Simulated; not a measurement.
**Be3C2: from a guess to a relaxed structure**

Aim: relax a trial structure of Be3C2 and see where it ends.

Method: DFT PBE, scalar-relativistic, plane waves, PAW.

### Step 1. The structure to begin with

It takes space group P6_3/mmc (No. 194, hexagonal). The conventional cell has a = 4.421 Å, b = 4.421 Å, c = 6.257 Å, α = 90.00°, β = 90.00°, γ = 120.00°. Be (site symmetry mm2) has 2 Be at 1.97 Å in its first shell of neighbours. C (site symmetry 3m) is surrounded by 1 C at 1.89 Å.

Coordinates:

```cif
data_structure
_symmetry_space_group_name_H-M 'P 1'
_symmetry_Int_Tables_number 1
_cell_length_a 4.4213
_cell_length_b 4.4213
_cell_length_c 6.2567
_cell_angle_alpha 90.000
_cell_angle_beta 90.000
_cell_angle_gamma 120.000
_cell_volume 105.92
loop_
_atom_site_label
_atom_site_type_symbol
_atom_site_fract_x
_atom_site_fract_y
_atom_site_fract_z
_atom_site_occupancy
Be1 Be 0.81546 0.63091 0.25000 1
Be2 Be 0.36909 0.18454 0.25000 1
Be3 Be 0.81546 0.18454 0.25000 1
Be4 Be 0.18454 0.36909 0.75000 1
Be5 Be 0.63091 0.81546 0.75000 1
Be6 Be 0.18454 0.81546 0.75000 1
C1 C 0.33333 0.66667 0.40093 1
C2 C 0.66667 0.33333 0.90093 1
C3 C 0.66667 0.33333 0.59907 1
C4 C 0.33333 0.66667 0.09907 1
```

Recipe of the guess: random cell by space group and Wyckoff sites (P6_3/mmc, No. 194). The dimensions are guesses.

### Step 2. Probe: one point on a coarse mesh

File input.yaml:

```yaml
crystal:
  lattice:
    - [4.42134341, 0.0, 0.0]
    - [-2.21067171, 3.82899571, 0.0]
    - [0.0, 0.0, 6.2566765]
  atoms:
    - { symbol: Be, position: [0.81545543, 0.63091086, 0.25] }
    - { symbol: Be, position: [0.36908914, 0.18454457, 0.25] }
    - { symbol: Be, position: [0.81545543, 0.18454457, 0.25] }
    - { symbol: Be, position: [0.18454457, 0.36908914, 0.75] }
    - { symbol: Be, position: [0.63091086, 0.81545543, 0.75] }
    - { symbol: Be, position: [0.18454457, 0.81545543, 0.75] }
    - { symbol: C, position: [0.33333333, 0.66666667, 0.40092833] }
    - { symbol: C, position: [0.66666667, 0.33333333, 0.90092833] }
    - { symbol: C, position: [0.66666667, 0.33333333, 0.59907167] }
    - { symbol: C, position: [0.33333333, 0.66666667, 0.09907167] }
basis:
  ecutwfc: 420
kpoints:
  mp_grid: { grid: [6, 6, 4] }
hamiltonian:
  xc: pbe
scf:
  occupations: { method: gaussian, width: 0.1 }
  lower_state_search: "off"
output:
  forces: true
  stress: true
  eigenvalues: true
```

Run with:

```bash
dft run input.yaml --threads 1 --pin off --max-ram 2560MiB --backend cpu --events-out ev --progress --plain --runs-dir out
```

The program printed, cut to the lines that bear on the results:

```text
Warning: RAYON_NUM_THREADS=1 ignored (pool sized by the plan → 1); use --threads N
[...]
Pseudopotentials: kind: paw
Pseudopotential: Be, paw, valence charge 2, recommended cutoff 420 eV (normal), Be.paw
Pseudopotential: C, paw, valence charge 4, recommended cutoff 420 eV (normal), C.paw
Functional definition: PBE
[...]
Crystal: 10 atoms, lattice volume = 105.921 Å³
Basis set: ecut = 420 eV, 2103 PW (Γ), exchange–correlation on 60×60×90 points (8 copies of the dense FFT grid, shifted against one another)
Bands: 24, of which v1, the nominal top of the filled ones, is band 14 counted from 1 (13 counted from 0)
Symmetry: 24 space group operations
Space group: P63/mmc (ITA 194), of the structure as read, at distance tolerance 4.7e-5 Å
[...]
Fermi energy:    5.296490 eV
[...]
--- Forces (eV/Å), atoms counted from 1 ---
  atom   1  Be    -0.00000000     2.37039066    -0.00000000
  atom   2  Be    -2.05281852    -1.18519533     0.00000000
  atom   3  Be     2.05281853    -1.18519533     0.00000000
  atom   4  Be     0.00000000    -2.37039066     0.00000000
  atom   5  Be     2.05281852     1.18519533    -0.00000000
  atom   6  Be    -2.05281853     1.18519533    -0.00000000
  atom   7  C      0.00000000     0.00000000    -1.79948442
  atom   8  C      0.00000000     0.00000000    -1.79948442
[...]
--- Stress (GPa, compression-positive) ---
      -12.916508      -0.000000       0.000000
        0.000000     -12.916508       0.000000
        0.000000       0.000000     -32.576789
  P = ⅓ Tr σ = -19.4699 GPa (-194.699 kbar)
--- Band table (eV; the first three rows and the last of 21) ---
[... band rows left out ...]
[...]
```

Wall time 1.7 s (1 thread of INTEL XEON PLATINUM 8581C at 2.30GHz (Emerald Rapids), shared host); peak memory 0.38 GiB.

Read-out: pressure -19.5 GPa, largest force 2.37 eV/Å, gap on this mesh none (metal). A cheap, loose relaxation comes first.

### Step 3. Spin check on a coarse mesh

Edit input.yaml of step 2 so:

```diff
@@ -12,6 +12,6 @@
     - { symbol: Be, position: [0.18454457, 0.81545543, 0.75] }
-    - { symbol: C, position: [0.33333333, 0.66666667, 0.40092833] }
-    - { symbol: C, position: [0.66666667, 0.33333333, 0.90092833] }
-    - { symbol: C, position: [0.66666667, 0.33333333, 0.59907167] }
-    - { symbol: C, position: [0.33333333, 0.66666667, 0.09907167] }
+    - { symbol: C, position: [0.33333333, 0.66666667, 0.40092833], spin: 1.0 }
+    - { symbol: C, position: [0.66666667, 0.33333333, 0.90092833], spin: 1.0 }
+    - { symbol: C, position: [0.66666667, 0.33333333, 0.59907167], spin: 1.0 }
+    - { symbol: C, position: [0.33333333, 0.66666667, 0.09907167], spin: 1.0 }
 basis:
@@ -29 +29,4 @@
   eigenvalues: true
+  populations: true
+magnetization:
+  spin_polarized: true
```

Run with:

```bash
dft run input.yaml --threads 1 --pin off --max-ram 2560MiB --backend cpu --events-out ev --progress --plain --runs-dir out
```

The program printed, cut to the lines that bear on the results:

```text
[...]
SCF converged after 17 iterations
Magnetization: 0.0000 μB (14.0000 up, 14.0000 down)
Absolute magnetization: 0.0000 μB (∫|ρ↑−ρ↓|, with the PAW one-centre terms)
Spin contamination: 0.0000 ħ² per cell (⟨S²⟩ above its minimum at these occupations)
[...]
Free energy (F): -1541.411487 eV
[...]
E sigma→0 (E₀):  -1541.400896 eV
Entropy (-TS):   -0.021182 eV (-2.118 meV/atom)
Fermi energy:    5.296493 eV
[...]
[... band rows left out ...]
[...]
--- Löwdin populations: 10 sites ---
  site symbol       q [e]    m [muB]
     0     Be      0.8713     0.0000
     1     Be      0.8713     0.0000
     2     Be      0.8713     0.0000
     3     Be      0.8713     0.0000
     4     Be      0.8713     0.0000
     5     Be      0.8713     0.0000
     6      C      5.0121     0.0000
     7      C      5.0121     0.0000
     8      C      5.0121     0.0000
     9      C      5.0121     0.0000
  spilling = 0.097285 (of n_electrons = 28.000000)
```

It took 7 s on 1 thread of INTEL XEON PLATINUM 8581C at 2.30GHz (Emerald Rapids), shared host; peak memory 0.43 GiB.

Site by site:

| atom | Löwdin electrons |
| --- | --- |
| Be1 | 0.87 |
| Be2 | 0.87 |
| Be3 | 0.87 |
| Be4 | 0.87 |
| Be5 | 0.87 |
| Be6 | 0.87 |
| C7 | 5.01 |
| C8 | 5.01 |
| C9 | 5.01 |
| C10 | 5.01 |

The Löwdin counts miss 2.72 of the 28 electrons, which the atomic orbitals do not span, so they are no charges.

The same cell is solved with trial moments on C. The largest site moment that stays is 0.00 μB and the cell's total 0.00 μB. The workflow keeps spin only above 0.25 μB on a site, so the next run goes without spin.

[end of part 1 of 4]
